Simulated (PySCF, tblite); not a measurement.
# C₄H₁₂Si: bond homolysis, part 4 of 4

tblite 0.8.0 and PySCF 2.14.0. Atoms count from 0.

### 23 Vibrational analysis with GFN2-xTB

The job: settings as JSON, then the geometry in Å.

```
{"job": {"kind": "ir", "xc": "GFN2-xTB", "basis": "xTB"}, "charge": 0, "multiplicity": 2}
C      2.849606     0.094549    -0.007444
C      1.542786    -0.668406     0.160926
Si     0.017719     0.466237     0.045519
C     -1.595394    -0.525946     0.244297
C     -2.835355     0.350986     0.138087
H      2.936268     0.876901     0.743513
H      2.893938     0.563780    -0.987683
H      3.707373    -0.569578     0.092851
H      1.547203    -1.168367     1.134334
H      1.490079    -1.458287    -0.590530
H      0.093727     1.563972     1.019235
H     -1.651558    -1.320019    -0.502341
H     -1.595603    -1.020505     1.220309
H     -2.888952     0.821718    -0.840924
H     -2.811358     1.138297     0.888215
H     -3.742891    -0.232650     0.287982
```

The log of the run:

```text
mode    cm-1     km/mol
  1      47.9      0.01
  2      57.1      0.06
  3     105.7      0.40
  4     226.5      0.22
  5     228.5      0.06
  6     266.9      3.79
  7     295.0      0.06
  8     464.3     21.84
  9     612.1     64.34
 10     684.1     57.57
 11     723.3      3.02
 12     738.6    124.68
 13     754.3     68.28
 14     972.4      7.89
 15     986.7     13.97
 16    1017.2      6.68
 17    1024.4      4.67
 18    1077.0     23.88
 19    1084.6      0.10
 20    1237.9      0.39
 21    1245.8      4.52
 22    1282.4      0.90
 23    1287.3      3.61
 24    1420.8      0.13
 25    1421.8      0.23
 26    1481.8      0.11
 27    1484.7      0.21
 28    1511.4      1.20
 29    1511.9      2.47
 30    1514.4      1.45
 31    1514.7      2.81
 32    2196.9    330.35
 33    2925.5      2.64
 34    2930.0     86.48
 35    2972.3      8.55
 36    2977.0     50.32
 37    3007.4     68.27
 38    3008.3     45.74
 39    3026.5     44.32
 40    3027.8     61.36
 41    3033.7     17.03
 42    3036.0     43.73
ZPE 361.409  H(298)-E 385.571  G(298)-E 276.236 kJ/mol  S 366.71 J/(mol K)
```

Which atoms move in the most intense modes:

```
cm⁻¹  km/mol                                 atoms
 612    64.3                              H10 79 %
 684    57.6            Si2 28 %, C1 25 %, C3 24 %
 739   124.7            Si2 41 %, C3 15 %, C1 15 %
 754    68.3  H9 14 %, H11 14 %, H8 14 %, H12 13 %
2197   330.4                              H10 97 %
2930    86.5                     H12 59 %, H8 30 %
3007    68.3                               H7 79 %
3028    61.4                    H14 50 %, H13 39 %
```

### 24 Relaxing the molecule at PBE0-D3(BJ)/def2-SVP

This step treats C₄H₁₁Si radical, labelled `CC[SiH]CC` (the label fixes atoms and charge, not where charge and spin sit).

The job, as its differences from that of step 23:

```diff
@@ -1,2 +1,2 @@
-{"job": {"kind": "ir", "xc": "GFN2-xTB", "basis": "xTB"}, "charge": 0, "multiplicity": 2}
+{"job": {"xc": "PBE0", "basis": "def2-SVP", "d3": "d3bj", "grid": 1, "kind": "geom"}, "charge": 0, "multiplicity": 2}
 C      2.849606     0.094549    -0.007444
```

The log of the run:

```text
step   0  E = -447.98227636  max force = 0.020529
step   1  E = -447.98469422  max force = 0.004598
step   2  E = -447.98494355  max force = 0.000791
step   3  E = -447.98497427  max force = 0.000384
step   4  E = -447.98498141  max force = 0.000142
optimisation converged
```

Wall time 40 s (1 thread of Arm Neoverse V2, shared host).

Relaxation path:

```csv
step,energy from step 0 (eV),largest force component (eV/Å)
0,0.0000,1.0556
1,-0.0658,0.2364
2,-0.0726,0.0407
3,-0.0734,0.0197
4,-0.0736,0.0073
```

Close pairs (by a distance rule), those that changed most:

```csv
bond,before (Å),after (Å),change (Å)
Si2–H10,1.469,1.505,+0.036
C4–H14,1.088,1.102,+0.014
C4–H13,1.088,1.101,+0.014
C0–H6,1.088,1.101,+0.014
C0–H5,1.088,1.101,+0.014
C3–H11,1.091,1.104,+0.012
C1–H9,1.092,1.104,+0.012
C3–H12,1.094,1.106,+0.012
```

The end geometry stands in the next job.

| at the end point | value |
| --- | --- |
| point group (found at 0.08 Å tolerance) | Cs |
| rotational constants (GHz, main isotopes) | 14.520, 1.496, 1.413 |
| dipole moment (D) | 0.91 |
| ⟨S²⟩ | 0.752 |

### 25 Single point (C₄H₁₁Si radical, CC[SiH]CC): M06-2X/def2-TZVP

Geometry: PBE0-D3(BJ)/def2-SVP.

The job: settings as JSON, then the geometry in Å.

```
{"job": {"kind": "sp", "xc": "M06-2X", "basis": "def2-TZVP", "grid": 3}, "charge": 0, "multiplicity": 2}
C      2.877484     0.093300     0.013131
C      1.543943    -0.633728     0.153922
Si     0.013855     0.471683    -0.009352
C     -1.588511    -0.510191     0.229737
C     -2.867039     0.317465     0.143057
H      2.983314     0.891669     0.764600
H      2.977271     0.564969    -0.977022
H      3.730796    -0.591496     0.139530
H      1.477936    -1.132036     1.139627
H      1.459998    -1.441152    -0.594124
H      0.082900     1.599667     0.984872
H     -1.601429    -1.324480    -0.515470
H     -1.517432    -1.008555     1.215062
H     -2.975114     0.790825    -0.845413
H     -2.876427     1.125218     0.891933
H     -3.764180    -0.298305     0.313536
```

The log of the run:

```text
coarse grid: 54328 points
cycle   1  E = -448.4208211443  dE =  2.649e-01  |g| = 2.370e-01  |ddm| = 1.913e+00
cycle   2  E = -448.4361748168  dE = -1.535e-02  |g| = 1.828e-01  |ddm| = 3.379e-01
cycle   3  E = -448.4531425446  dE = -1.697e-02  |g| = 3.129e-02  |ddm| = 1.433e-01
cycle   4  E = -448.4538494048  dE = -7.069e-04  |g| = 6.311e-03  |ddm| = 4.900e-02
cycle   5  E = -448.4538920563  dE = -4.265e-05  |g| = 3.336e-03  |ddm| = 1.298e-02
cycle   6  E = -448.4539025015  dE = -1.045e-05  |g| = 1.242e-03  |ddm| = 6.355e-03
cycle   7  E = -448.4539041794  dE = -1.678e-06  |g| = 2.994e-04  |ddm| = 2.628e-03
final grid: 183544 points
cycle   8  E = -448.4547961985  dE = -9.705e-06  |g| = 1.343e-03  |ddm| = 1.269e-02
cycle   9  E = -448.4547964934  dE = -2.949e-07  |g| = 1.090e-03  |ddm| = 2.051e-03
cycle  10  E = -448.4547970623  dE = -5.689e-07  |g| = 1.477e-04  |ddm| = 7.951e-04
cycle  11  E = -448.4547970768  dE = -1.453e-08  |g| = 4.724e-05  |ddm| = 2.059e-04
cycle  12  E = -448.4547970793  dE = -2.519e-09  |g| = 1.611e-05  |ddm| = 1.155e-04
converged SCF energy = -448.4547970793
```

Run time: 47 s. Hardware: 1 thread of Arm Neoverse V2, shared host; peak memory 0.93 GiB.

### 26 Bond homolysis: M06-2X/def2-TZVP

This step combines the energies above: geometries from PBE0-D3(BJ)/def2-SVP, zero-point and thermal terms from GFN2-xTB.

The job: settings as JSON, then the geometry in Å.

```
{"job": {"kind": "bd", "cap": 8, "geom": {"xc": "PBE0", "basis": "def2-SVP", "d3": "d3bj", "grid": 1}, "level": {"xc": "M06-2X", "basis": "def2-TZVP", "grid": 3}}, "charge": 0, "multiplicity": 1}
C      2.866972     0.082545    -0.004357
C      1.536846    -0.646011     0.166512
Si     0.017906     0.465449     0.021676
C     -1.584850    -0.506175     0.244300
C     -2.851553     0.338386     0.135435
H      2.996205     0.871127     0.753986
H      2.938303     0.567574    -0.990939
H      3.724899    -0.602406     0.086244
H      1.494483    -1.148030     1.149263
H      1.437727    -1.450079    -0.584093
H      0.014169     1.135308    -1.321594
H      0.092394     1.551860     1.054739
H     -1.594886    -1.315181    -0.507495
H     -1.540050    -1.010972     1.225507
H     -2.927040     0.829028    -0.848065
H     -2.872578     1.134625     0.896550
H     -3.761993    -0.266946     0.269904
```

Output (the driver's rows laid out field by field):

```text
homolysis bond by bond, M06-2X/def2-TZVP // PBE0-D3(BJ)/def2-SVP

row 1
  atoms                   0 1
  elements                C C
  length                  1.5262
  fragments               formula CH3, charge 0, multiplicity 2, smiles [CH3], kept yes, pieces 1, point_group D3h, largest_spin C 1.111; formula C3H9Si, charge 0, multiplicity 2, smiles [CH2][SiH2]CC, kept yes, pieces 1, point_group Cs, largest_spin C 1.031
  electronic              388.81
  zero_kelvin             352.47
  enthalpy                360.65
  free_energy             304.9

row 2
  atoms                   0 5
  elements                C H
  length                  1.1017
  fragments               formula C4H11Si, charge 0, multiplicity 2, smiles [CH2]C[SiH2]CC, kept yes, pieces 1, point_group C1, largest_spin C 0.989; formula H, charge 0, multiplicity 2, smiles [H], kept yes, pieces 1
  electronic              439.29
  zero_kelvin             400.1
  enthalpy                406.92
  free_energy             368.53

row 3
  atoms                   1 2
  elements                C Si
  length                  1.8877
  fragments               formula C2H5, charge 0, multiplicity 2, smiles [CH2]C, kept yes, pieces 1, point_group Cs, largest_spin C 1.038; formula C2H7Si, charge 0, multiplicity 2, smiles CC[SiH2], kept yes, pieces 1, point_group Cs, largest_spin Si 0.98
  electronic              366.19
  zero_kelvin             344.04
  enthalpy                349.09
  free_energy             288.91

row 4
  atoms                   1 8
  elements                C H
  length                  1.1044
  fragments               formula C4H11Si, charge 0, multiplicity 2, smiles C[CH][SiH2]CC, kept yes, pieces 1, point_group C1, largest_spin C 0.965; formula H, charge 0, multiplicity 2, smiles [H], kept yes, pieces 1
  electronic              429.63
  zero_kelvin             391.95
  enthalpy                399.07
  free_energy             359.14

row 5
  atoms                   2 10
  elements                Si H
  length                  1.501
  fragments               formula C4H11Si, charge 0, multiplicity 2, smiles CC[SiH]CC, kept yes, pieces 1, point_group Cs, largest_spin Si 0.94; formula H, charge 0, multiplicity 2, smiles [H], kept yes, pieces 1
  electronic              396.43
  zero_kelvin             373.81
  enthalpy                379.49
  free_energy             342.58
```

It took 6.7 min on 1 thread of Arm Neoverse V2, shared host; peak memory 0.93 GiB.

Some single points behind these values are not shown above.

Dissociation energies (kJ/mol, gas phase, 298 K for the thermal columns):

```csv
bond,fragments,electronic,enthalpy,free energy
C0–C1,[CH3] + [CH2][SiH2]CC,388.8,360.6,304.9
C0–H5,[CH2]C[SiH2]CC + [H],439.3,406.9,368.5
C1–Si2,[CH2]C + CC[SiH2],366.2,349.1,288.9
C1–H8,C[CH][SiH2]CC + [H],429.6,399.1,359.1
Si2–H10,CC[SiH]CC + [H],396.4,379.5,342.6
```

### 27 What came out

What follows sums up all 4 parts.

```
                                      quantity                  value
     strongest single infrared mode (GFN2-xTB)  2196 cm⁻¹, 464 km/mol
                  zero-point energy (GFN2-xTB)          91.8 kcal/mol
                                   point group                    C2v
          rotational constants (main isotopes)  13.29, 1.50, 1.42 GHz
  bond enthalpy (ΔH), C0–C1 (M06-2X/def2-TZVP)           360.6 kJ/mol
  bond enthalpy (ΔH), C0–H5 (M06-2X/def2-TZVP)           406.9 kJ/mol
 bond enthalpy (ΔH), C1–Si2 (M06-2X/def2-TZVP)           349.1 kJ/mol
  bond enthalpy (ΔH), C1–H8 (M06-2X/def2-TZVP)           399.1 kJ/mol
bond enthalpy (ΔH), Si2–H10 (M06-2X/def2-TZVP)           379.5 kJ/mol
```

**Reading.** All 45 modes are real, so the xTB geometry is a minimum. The strongest single mode, at 2196 cm⁻¹, moves mainly H10 and H11. Unscaled tight-binding wavenumbers are off by several per cent, some by more. Its intensities can rank the bands wrongly. Over 4 steps the energy fell by 0.085 eV; of the close pairs, Si2–H11 changed most, 1.471 to 1.501 Å (PBE0/def2-SVP). At M06-2X/def2-TZVP the bond enthalpy (ΔH) runs from 349.1 kJ/mol (C1–Si2) to 406.9 kJ/mol (C0–H5).
